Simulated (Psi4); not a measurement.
# InCl2F (SMILES [F][In]([Cl])[Cl]): r2SCAN/def2-SVP (core potential)

What is the vertical ionisation energy of InCl2F at r2SCAN/def2-SVP (core potential)? 

The calculation is run with Psi4 1.11.

22 further runs of the same task are left out: 19 that didn't finish, 3 set aside as unsound or not needed.

## 1. Starting point

InCl2F: 4 atoms, total charge 0, spin state singlet. SMILES: `[F][In]([Cl])[Cl]`. The shape is that of a PBE0-D4/def2-TZVP optimisation.

Bond lengths: F1–In2 1.926 Å, In2–Cl3 2.285 Å, In2–Cl4 2.285 Å. Angles: F1–In2–Cl3 117.6°, F1–In2–Cl4 117.6°, Cl3–In2–Cl4 124.8°.

## 2. A single-point energy at r2SCAN/def2-SVP (core potential)

Contents of job.dat:

```
memory 2.2 GB

molecule {
  0 1
  F      0.230900     0.992100     1.678900
  In     0.019100     0.009200     0.035600
  Cl     1.200200    -1.933300    -0.195800
  Cl    -1.394700     0.871700    -1.539000
  symmetry c1
  no_reorient
  no_com
}

set basis def2-SVP
set reference rks
set puream true
set e_convergence 1e-09
set d_convergence 1e-08
set scf_type pk
set dft_radial_points 99
set dft_spherical_points 590

e, wfn = energy("r2scan", return_wfn=True)
print_variables()
```

The run is started by

```console
$ psi4 -n 1 job.dat job.out
```

job.out:

```text
[...]
    !!!  WARNING: ECP capability is in beta. Please check occupations closely.  !!!
[...]
  Running in c1 symmetry.
[...]
  Nuclear repulsion =  299.904224814640884
[...]
  Multiplicity = 1
[...]
  Nalpha       = 32
  Nbeta        = 32
[...]
    Number of basis functions: 76
[...]
   @RKS iter   1: -1209.96789811381268   -9.66583e-01   7.65443e-03 DIIS/ADIIS
[...]
   @RKS iter  12: -1210.09842817650065   -1.59162e-12   3.54593e-09 DIIS
[...]
    Orbital Energies [Eh]
    ---------------------
    Doubly Occupied:
       1A   -101.185387     2A   -101.185376     3A    -24.457978
       4A     -9.384937     5A     -9.384928     6A     -7.133958
       7A     -7.133948     8A     -7.126999     9A     -7.126990
      10A     -7.126284    11A     -7.126274    12A     -4.686844
      13A     -3.096061    14A     -3.088588    15A     -3.086016
      16A     -1.067589    17A     -0.825819    18A     -0.820326
      19A     -0.787457    20A     -0.784923    21A     -0.778383
      22A     -0.751954    23A     -0.746131    24A     -0.441961
      25A     -0.371180    26A     -0.369404    27A     -0.346951
      28A     -0.331147    29A     -0.322432    30A     -0.313816
      31A     -0.313653    32A     -0.309967
[...]
  @RKS Final Energy: -1210.09842817650065
   => Energetics <=
    Nuclear Repulsion Energy =            299.9042248146408838
    One-Electron Energy =               -2342.9075029629098026
    Two-Electron Energy =                 916.6894185928374554
    DFT Exchange-Correlation Energy =     -83.7845686210692833
    Empirical Dispersion Energy =           0.0000000000000000
    VV10 Nonlocal Energy =                  0.0000000000000000
    Total Energy =                      -1210.0984281765006472
[...]
 Multipole Moments:
 ------------------------------------------------------------------------------------
     Multipole            Electronic (a.u.)      Nuclear  (a.u.)        Total (a.u.)
 ------------------------------------------------------------------------------------
 L = 1.  Multiply by 2.5417464519 to convert [e a0] to [Debye]
 Dipole X            :          1.5257859           -1.5633704           -0.0375845
 Dipole Y            :         16.6913975          -16.8659946           -0.1745971
 Dipole Z            :         25.4727299          -25.7643370           -0.2916071
 Magnitude           :                                                    0.3419524
[...]
```

Wall time 9.3 s (1 thread of Intel Xeon 6975P-C (Granite Rapids), shared host); peak memory 1.1 GiB.

## 3. The doublet cation: energy and forces at U-r2SCAN/def2-SVP (core potential)

Contents of job.dat:

```
memory 2200 MB

molecule {
  1 2
  F      0.230900     0.992100     1.678900
  In     0.019100     0.009200     0.035600
  Cl     1.200200    -1.933300    -0.195800
  Cl    -1.394700     0.871700    -1.539000
  symmetry c1
}

set {
  basis                def2-SVP
  reference            uks
  puream               true
  e_convergence        1e-09
  d_convergence        1e-08
  scf_type             pk
  dft_radial_points    99
  dft_spherical_points 590
  maxiter              100
}

energy_value, wavefunction = gradient('r2scan', return_wfn=True)
print_variables()
```

The run is started by

```console
$ psi4 job.dat job.out -n 1
```

job.out, cut to the lines that bear on the results:

```text
[...]
    !!!  WARNING: ECP capability is in beta. Please check occupations closely.  !!!
[...]
  Running in c1 symmetry.
[...]
  Nuclear repulsion =  299.904224814640884
[...]
  Multiplicity = 2
[...]
  Nalpha       = 32
  Nbeta        = 31
[...]
    Number of basis functions: 76
[...]
   @UKS iter   1: -1209.55705267454960   -5.59417e-01   6.87779e-03 ADIIS/DIIS
[...]
   @UKS iter  33: -1209.67463945849090   -1.81899e-12   4.42688e-09 DIIS
[...]
   @S^2 Observed:                7.528411060E-01
[...]
  @UKS Final Energy: -1209.67463945849090
   => Energetics <=
    Nuclear Repulsion Energy =            299.9042248146408838
    One-Electron Energy =               -2327.4056834668213014
    Two-Electron Energy =                 901.2234687858273219
    DFT Exchange-Correlation Energy =     -83.3966495921379760
    Empirical Dispersion Energy =           0.0000000000000000
    VV10 Nonlocal Energy =                  0.0000000000000000
    Total Energy =                      -1209.6746394584909012
[...]
 Multipole Moments:
 ------------------------------------------------------------------------------------
     Multipole            Electronic (a.u.)      Nuclear  (a.u.)        Total (a.u.)
 ------------------------------------------------------------------------------------
 L = 1.  Multiply by 2.5417464519 to convert [e a0] to [Debye]
 Dipole X            :          1.3216053           -1.4328123           -0.1112070
 Dipole Y            :          6.1348836           -6.6504950           -0.5156114
 Dipole Z            :         10.2608510          -11.1229823           -0.8621313
 Magnitude           :                                                    1.0106891
[...]
  -Total Gradient:
     Atom            X                  Y                   Z
    ------   -----------------  -----------------  -----------------
       1       -0.001053607806    -0.004894465496    -0.008182480602
       2       -0.001878475742    -0.008751075156    -0.014617970279
       3       -0.012301860970     0.021520849541     0.004039941101
       4        0.015168619076    -0.008177987736     0.018254229467
[...]
```

It took 32 s on 1 thread of Intel Xeon 6975P-C (Granite Rapids), shared host; peak memory 1.1 GiB.

## 4. Outcome

Level: r2SCAN/def2-SVP (core potential).

| quantity | value |
| --- | --- |
| singlet InCl2F: total energy | -1210.09843 Eh |
| singlet InCl2F: dipole moment | 0.87 D |
| singlet InCl2F: HOMO energy | -8.43 eV |
| singlet InCl2F: LUMO energy | -3.60 eV |
| singlet InCl2F: HOMO–LUMO gap | 4.84 eV |
| doublet cation: total energy | -1209.67464 Eh |
| doublet cation: HOMO energy (highest over α and β) | -14.63 eV |
| doublet cation: LUMO energy (lowest over α and β) | -14.54 eV |
| doublet cation: ⟨S²⟩ | 0.753 |
| doublet cation: largest force on an atom | 1.292 eV/Å |
| vertical ionisation energy (to the doublet cation) | 11.532 eV |

In words: Removing an electron at fixed nuclei costs 11.53 eV (1113 kJ/mol). −ε(HOMO) before ionisation, 8.43 eV, is 3.10 eV below this ionisation energy.
